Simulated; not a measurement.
Predict the output of the script below (Python API).

The script, `scan.py`:
```python
'''Stretching a bond of GaGeH5OSi, the rest held rigid.'''

import dft
from ase import Atoms
import numpy as np

atoms = Atoms(['Si', 'Ga', 'O', 'Ge', 'H', 'H', 'H', 'H', 'H'], positions=[
    (-0.5663, 0.9584, 0.6711),
    (0.3171, 0.4861, -1.5237),
    (1.6446, -0.1943, -0.6059),
    (0.3913, -1.2901, -0.237),
    (-0.6698, 1.9671, -0.4615),
    (-1.9658, 0.8222, 1.2046),
    (0.2956, 1.52, 1.7204),
    (-0.1585, -1.9168, -1.5579),
    (-0.4663, 0.9584, 0.6711),
])
gageh5osi = dft.Crystal.molecule_from_ase(atoms)

symbols = [site.symbol for site in gageh5osi.cartesian_sites]
start = np.array([site.position_ang for site in gageh5osi.cartesian_sites])
axis = (start[4] - start[0]) / np.linalg.norm(start[4] - start[0])
moving = [4]
lengths, energies = [1.338, 1.399, 1.459, 1.52, 1.581, 1.642, 1.703, 1.794], []
for length in lengths:
    xyz = start.copy()
    xyz[moving] += (length - np.linalg.norm(start[4] - start[0])) * axis
    point = dft.Crystal.molecule()
    for symbol, place in zip(symbols, xyz):
        point = point.atom(symbol, place.tolist())
    base = point.calculation().basis(gaussian='def2-SVP').functional('pbe')
    summary = base.run().report
    energies.append(summary['free_energy_ev'])
    print(f'r = {length:6.3f} A  E = {energies[-1]:.5f} eV  <S^2> = {abs(summary["mean_field"]["state"]["spin_squared"]):.3f}')

# quartic fit about the minimum
fit = np.polynomial.Polynomial.fit(lengths, np.array(energies) - min(energies), 4).convert()
roots = [r.real for r in fit.deriv().roots() if abs(r.imag) < 1e-9 and fit.deriv(2)(r.real) > 0]
r_e = min(roots, key=lambda r: abs(r - lengths[int(np.argmin(energies))]))
print(f'minimum of the fit at {r_e:.4f} A, force constant {fit.deriv(2)(r_e):.2f} eV/A^2')
```

```console
$ python scan.py
r =  1.338 A  E = -117693.16424 eV  <S^2> = 0.000
r =  1.399 A  E = -117693.29963 eV  <S^2> = 0.000
r =  1.459 A  E = -117693.35354 eV  <S^2> = 0.000
r =  1.520 A  E = -117693.35012 eV  <S^2> = 0.000
r =  1.581 A  E = -117693.30561 eV  <S^2> = 0.000
r =  1.642 A  E = -117693.23380 eV  <S^2> = 0.000
r =  1.703 A  E = -117693.14520 eV  <S^2> = 0.000
r =  1.794 A  E = -117692.99811 eV  <S^2> = 0.000
minimum of the fit at 1.4844 A, force constant 13.73 eV/A^2
```

Reading the output:
- The input holds a mistake (two atoms almost overlap), so what it prints is no property of GaGeH5OSi.
- The rest of the molecule is held rigid at a force-field or estimated start geometry, and the basis set is modest; single-reference methods fail as a bond breaks.
- The orbitals are restricted, so S² is zero by construction.
- The whole script took 51 s on 1 thread of Arm Neoverse V2 (shared host), peak memory 0.25 GiB.
